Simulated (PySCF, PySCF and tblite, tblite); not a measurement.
# C₇H₇NO: a scan of ring puckering, part 4 of 4

PySCF and tblite. Atoms count from 0. The steps go on from the part before.

## 20. Couplings, coordinate held at 7.6: B3LYP/6-31G*+pcJ-1

Job settings and geometry (Å):

```
{"job": {"kind": "j", "xc": "B3LYP", "basis": {"default": "6-31G*", "H": "pcJ-1"}, "nuclei": ["H"], "every": 2, "pop": false}, "charge": 0, "multiplicity": 1}
C      1.447946    -1.248343     1.130548
C      0.551579    -0.652707     0.375036
C     -0.348716    -1.087366    -0.747383
C     -1.068237     0.282694    -0.660202
C     -2.390010     0.215436    -0.111766
N     -3.435223     0.143519     0.347033
C      0.005377     0.763897     0.346865
C      1.011479     1.714431    -0.232017
O      0.998741     2.135150    -1.352869
H      1.685658    -2.290288     1.000262
H      1.970213    -0.726610     1.914346
H     -0.969212    -1.958325    -0.537851
H      0.170240    -1.237636    -1.693000
H     -1.077158     0.862090    -1.587002
H     -0.353321     1.138667     1.307725
H      1.818914     1.973722     0.479025
```

Log:

```text
coarse grid: 14096 points
cycle   1  E = -400.7410917410  dE =  1.543e+00  |g| = 9.082e-01  |ddm| = 4.042e+00
cycle   2  E = -400.0308359727  dE =  7.103e-01  |g| = 2.050e+00  |ddm| = 2.761e+00
cycle   3  E = -400.9126344870  dE = -8.818e-01  |g| = 1.894e-01  |ddm| = 2.095e+00
cycle   4  E = -400.9206772714  dE = -8.043e-03  |g| = 8.488e-02  |ddm| = 2.865e-01
cycle   5  E = -400.9220906373  dE = -1.413e-03  |g| = 4.367e-02  |ddm| = 1.130e-01
cycle   6  E = -400.9224818005  dE = -3.912e-04  |g| = 1.147e-02  |ddm| = 4.116e-02
cycle   7  E = -400.9225088976  dE = -2.710e-05  |g| = 3.784e-03  |ddm| = 1.099e-02
cycle   8  E = -400.9225116677  dE = -2.770e-06  |g| = 1.389e-03  |ddm| = 3.717e-03
final grid: 138264 points
cycle   9  E = -400.8519952282  dE = -3.439e-05  |g| = 6.897e-03  |ddm| = 3.017e-02
cycle  10  E = -400.8519767406  dE =  1.849e-05  |g| = 1.158e-02  |ddm| = 1.623e-02
cycle  11  E = -400.8520056917  dE = -2.895e-05  |g| = 2.920e-03  |ddm| = 1.131e-02
cycle  12  E = -400.8520074656  dE = -1.774e-06  |g| = 4.437e-04  |ddm| = 2.551e-03
cycle  13  E = -400.8520074985  dE = -3.291e-08  |g| = 2.521e-04  |ddm| = 5.340e-04
cycle  14  E = -400.8520075111  dE = -1.258e-08  |g| = 7.062e-05  |ddm| = 2.555e-04
cycle  15  E = -400.8520075122  dE = -1.073e-09  |g| = 2.109e-05  |ddm| = 7.645e-05
cycle  16  E = -400.8520075123  dE = -9.538e-11  |g| = 7.652e-06  |ddm| = 2.414e-05
converged SCF energy = -400.8520075123

Indirect spin-spin couplings (Hz)
  i      j    bonds     total        FC       PSO       DSO        SD
  9 H   10 H    2     -3.481    -2.816     2.806    -3.471         -
  9 H   11 H    4     -2.547    -2.574    -0.197     0.224         -
  9 H   12 H    4     -3.492    -3.385     0.102    -0.209         -
  9 H   13 H    5     -0.311     0.091     0.915    -1.318         -
  9 H   14 H    4     -3.989    -3.443     0.956    -1.502         -
  9 H   15 H    5     -0.399    -0.105     0.582    -0.875         -
 10 H   11 H    4     -3.647    -3.066     0.966    -1.547         -
 10 H   12 H    4     -4.425    -3.850     0.992    -1.568         -
 10 H   13 H    5     -0.396     0.027     0.948    -1.371         -
 10 H   14 H    4     -2.848    -2.960    -0.307     0.419         -
 10 H   15 H    5      0.395     0.024    -0.806     1.177         -
 11 H   12 H    2    -18.946   -18.638     1.876    -2.184         -
 11 H   13 H    3      4.191     4.699     1.351    -1.859         -
 11 H   14 H    4      0.763     1.166     0.933    -1.336         -
 11 H   15 H    5     -0.719    -0.279     1.069    -1.509         -
 12 H   13 H    3     11.915    11.590    -0.215     0.540         -
 12 H   14 H    4     -5.446    -4.754     1.535    -2.227         -
 12 H   15 H    5      0.305     0.615     0.669    -0.980         -
 13 H   14 H    3      3.631     4.094     1.328    -1.791         -
 13 H   15 H    4     -0.599    -0.016     1.071    -1.654         -
 14 H   15 H    3      1.546     1.368     0.112     0.066         -
```

Wall time 31 s (1 thread of Arm Neoverse V1, shared host); peak memory 0.96 GiB.

Key values: HOMO -7.25 eV, LUMO -1.27 eV; dipole 3.65 D.

## 21. Couplings, coordinate held at 34.3: B3LYP/6-31G*+pcJ-1

Job settings and geometry (Å):

```
{"job": {"kind": "j", "xc": "B3LYP", "basis": {"default": "6-31G*", "H": "pcJ-1"}, "nuclei": ["H"], "every": 2, "pop": false}, "charge": 0, "multiplicity": 1}
C      0.916437    -1.354190     1.378464
C      0.483628    -0.622611     0.381873
C     -0.103105    -0.823379    -0.980579
C     -1.074800     0.302855    -0.541542
C     -2.127696    -0.152512     0.315357
N     -2.968097    -0.513062     1.001545
C      0.129328     0.891347     0.233465
C      1.112923     1.663984    -0.575281
O      1.078429     1.818791    -1.763908
H      0.981246    -2.425376     1.290821
H      1.191697    -0.923717     2.325854
H     -0.531495    -1.799753    -1.210523
H      0.542173    -0.492917    -1.787753
H     -1.485164     0.932636    -1.339452
H     -0.076039     1.415155     1.171426
H      1.922773     2.098492     0.041782
```

Log:

```text
coarse grid: 14096 points
cycle   1  E = -400.7227048923  dE =  1.585e+00  |g| = 9.090e-01  |ddm| = 4.058e+00
cycle   2  E = -399.9954881645  dE =  7.272e-01  |g| = 2.067e+00  |ddm| = 2.790e+00
cycle   3  E = -400.8941005679  dE = -8.986e-01  |g| = 1.916e-01  |ddm| = 2.127e+00
cycle   4  E = -400.9020103453  dE = -7.910e-03  |g| = 9.255e-02  |ddm| = 2.956e-01
cycle   5  E = -400.9035689177  dE = -1.559e-03  |g| = 5.096e-02  |ddm| = 1.209e-01
cycle   6  E = -400.9041024626  dE = -5.335e-04  |g| = 1.111e-02  |ddm| = 4.564e-02
cycle   7  E = -400.9041280929  dE = -2.563e-05  |g| = 3.714e-03  |ddm| = 1.084e-02
cycle   8  E = -400.9041308558  dE = -2.763e-06  |g| = 1.306e-03  |ddm| = 3.670e-03
final grid: 138264 points
cycle   9  E = -400.8338857759  dE = -3.766e-05  |g| = 6.916e-03  |ddm| = 3.152e-02
cycle  10  E = -400.8338668239  dE =  1.895e-05  |g| = 1.166e-02  |ddm| = 1.634e-02
cycle  11  E = -400.8338961116  dE = -2.929e-05  |g| = 3.093e-03  |ddm| = 1.170e-02
cycle  12  E = -400.8338981199  dE = -2.008e-06  |g| = 4.485e-04  |ddm| = 2.696e-03
cycle  13  E = -400.8338981516  dE = -3.168e-08  |g| = 2.679e-04  |ddm| = 5.474e-04
cycle  14  E = -400.8338981657  dE = -1.406e-08  |g| = 6.762e-05  |ddm| = 2.636e-04
cycle  15  E = -400.8338981667  dE = -9.795e-10  |g| = 2.040e-05  |ddm| = 7.238e-05
converged SCF energy = -400.8338981667

Indirect spin-spin couplings (Hz)
  i      j    bonds     total        FC       PSO       DSO        SD
  9 H   10 H    2     -3.923    -3.266     2.813    -3.470         -
  9 H   11 H    4     -0.863    -0.985    -0.432     0.555         -
  9 H   12 H    4     -3.184    -2.848     0.584    -0.919         -
  9 H   13 H    5     -1.673    -1.209     1.044    -1.507         -
  9 H   14 H    4     -2.364    -1.810     0.935    -1.489         -
  9 H   15 H    5     -0.545    -0.239     0.621    -0.927         -
 10 H   11 H    4     -2.051    -1.437     0.992    -1.606         -
 10 H   12 H    4     -3.524    -2.958     1.029    -1.595         -
 10 H   13 H    5     -1.666    -1.198     1.047    -1.514         -
 10 H   14 H    4     -1.119    -1.368    -0.630     0.879         -
 11 H   12 H    2    -12.521   -12.209     1.784    -2.097         -
 11 H   13 H    3      0.072     0.407     0.934    -1.270         -
 11 H   14 H    4      6.717     7.333     1.493    -2.108         -
 11 H   15 H    5     -0.874    -0.371     1.144    -1.646         -
 12 H   13 H    3      7.295     7.095    -0.048     0.248         -
 12 H   14 H    4     -1.122    -0.454     1.446    -2.114         -
 12 H   15 H    5     -0.499    -0.153     0.590    -0.936         -
 13 H   14 H    3      0.136     0.466     0.982    -1.313         -
 13 H   15 H    4     -0.907    -0.398     1.034    -1.542         -
 14 H   15 H    3      1.918     1.680    -0.078     0.316         -
```

Wall time 30 s (1 thread of Arm Neoverse V1, shared host); peak memory 0.99 GiB.

Key values: HOMO -7.25 eV, LUMO -1.45 eV; dipole 2.78 D.

## 22. The scan in numbers

Job settings and geometry (Å):

```
{"job": {"smiles": "C=C1C[C@@H](C#N)[C@@H]1C=O", "charge": 0, "mult": 1, "motion": "ring puckering", "what": "4-membered ring", "atoms": [1, 2, 3, 6], "ring": [1, 2, 3, 6], "study": "scan", "drives": [{"terms": [["t", [1, 2, 3, 6], 1]], "values": [-40, -32, -24, -16, -8, 0, 8, 16, 24, 32, 40]}], "seed": 5, "jobs": [{"kind": "nmr", "xc": "PBE0", "basis": "pcSseg-1", "solvent": "cyclohexane", "every": 1}, {"kind": "j", "xc": "B3LYP", "basis": {"default": "6-31G*", "H": "pcJ-1"}, "nuclei": ["H"], "every": 2}], "xc": "PBE0", "basis": "pcSseg-1", "kind": "scan"}, "charge": 0, "multiplicity": 1}
C      1.555809    -1.228633     1.032926
C      0.567929    -0.670351     0.368167
C     -0.409123    -1.150535    -0.668178
C     -1.052877     0.258772    -0.679671
C     -2.412246     0.297867    -0.229082
N     -3.488019     0.310011     0.159301
C     -0.015117     0.732024     0.368540
C      0.971642     1.742626    -0.136131
O      0.981950     2.204671    -1.240741
H      1.813967    -2.263143     0.883253
H      2.139851    -0.683689     1.754503
H     -1.070371    -1.946837    -0.326834
H      0.040469    -1.444996    -1.615329
H     -0.957733     0.794805    -1.627540
H     -0.416610     1.051020     1.332748
H      1.742880     2.005331     0.612657
```

Log:

```text
coordinate    xTB      DFT (kcal/mol)
   -34.70   10.571    9.023
   -28.60    6.026    4.435
   -22.00    3.020    1.823
   -15.00    1.231    0.630
    -7.60    0.313    0.200
     0.10    0.000    0.056
     7.60    0.192    0.000
    15.00    0.998    0.413
    22.00    2.728    1.921
    28.40    5.792    5.224
    34.30   10.564   10.795
```

Shieldings (ppm) of atoms that vary much, hydrogens weighed ten times:

| coordinate (°) | DFT energy (kcal/mol) | O8 | C0 | C3 | H13 | C1 |
| --- | --- | --- | --- | --- | --- | --- |
| -34.7 | 9.02 | -358.2 | 81.3 | 168.8 | 28.71 | 31.6 |
| -28.6 | 4.43 | -353.2 | 76.7 | 170.0 | 28.54 | 33.0 |
| -22.0 | 1.82 | -343.5 | 72.9 | 171.5 | 28.29 | 34.4 |
| -15.0 | 0.63 | -330.6 | 69.9 | 173.0 | 28.05 | 35.9 |
| -7.6 | 0.20 | -318.3 | 67.7 | 174.0 | 27.89 | 37.4 |
| 0.1 | 0.06 | -309.2 | 66.4 | 173.9 | 27.87 | 38.6 |
| 7.6 | 0.00 | -304.5 | 66.5 | 172.8 | 27.96 | 39.3 |
| 15.0 | 0.41 | -303.8 | 67.8 | 170.4 | 28.09 | 39.6 |
| 22.0 | 1.92 | -307.4 | 70.4 | 167.5 | 28.24 | 39.8 |
| 28.4 | 5.22 | -314.8 | 74.1 | 165.0 | 28.33 | 39.9 |
| 34.3 | 10.79 | -323.0 | 78.4 | 163.3 | 28.35 | 39.6 |

Couplings (Hz) that vary most:

| coordinate (°) | H11–H13 | H13–H14 | H11–H14 | H11–H12 | H12–H13 | H12–H14 |
| --- | --- | --- | --- | --- | --- | --- |
| -34.7 | 11.8 | 9.8 | -0.4 | -11.8 | 6.4 | -0.7 |
| -22.0 | 11.1 | 9.1 | -2.3 | -15.6 | 9.0 | -3.1 |
| -7.6 | 8.3 | 6.9 | -2.3 | -18.9 | 11.4 | -5.3 |
| 7.6 | 4.2 | 3.6 | 0.8 | -18.9 | 11.9 | -5.4 |
| 22.0 | 1.2 | 1.1 | 4.4 | -15.6 | 9.9 | -3.5 |
| 34.3 | 0.1 | 0.1 | 6.7 | -12.5 | 7.3 | -1.1 |

## 23. Outcome

The summary covers parts 1 to 4.

| quantity | value |
| --- | --- |
| energy range along the scan | DFT 10.79, xTB 10.57 kcal/mol |
| range of σ(O8) | -358.2 to -303.8 ppm |

In words: The coupling H11–H13 swings from 0.1 to 11.8 Hz along the coordinate. The DFT energy changes by 10.79 kcal/mol over the points computed, against kT of 0.59 kcal/mol at 298 K.
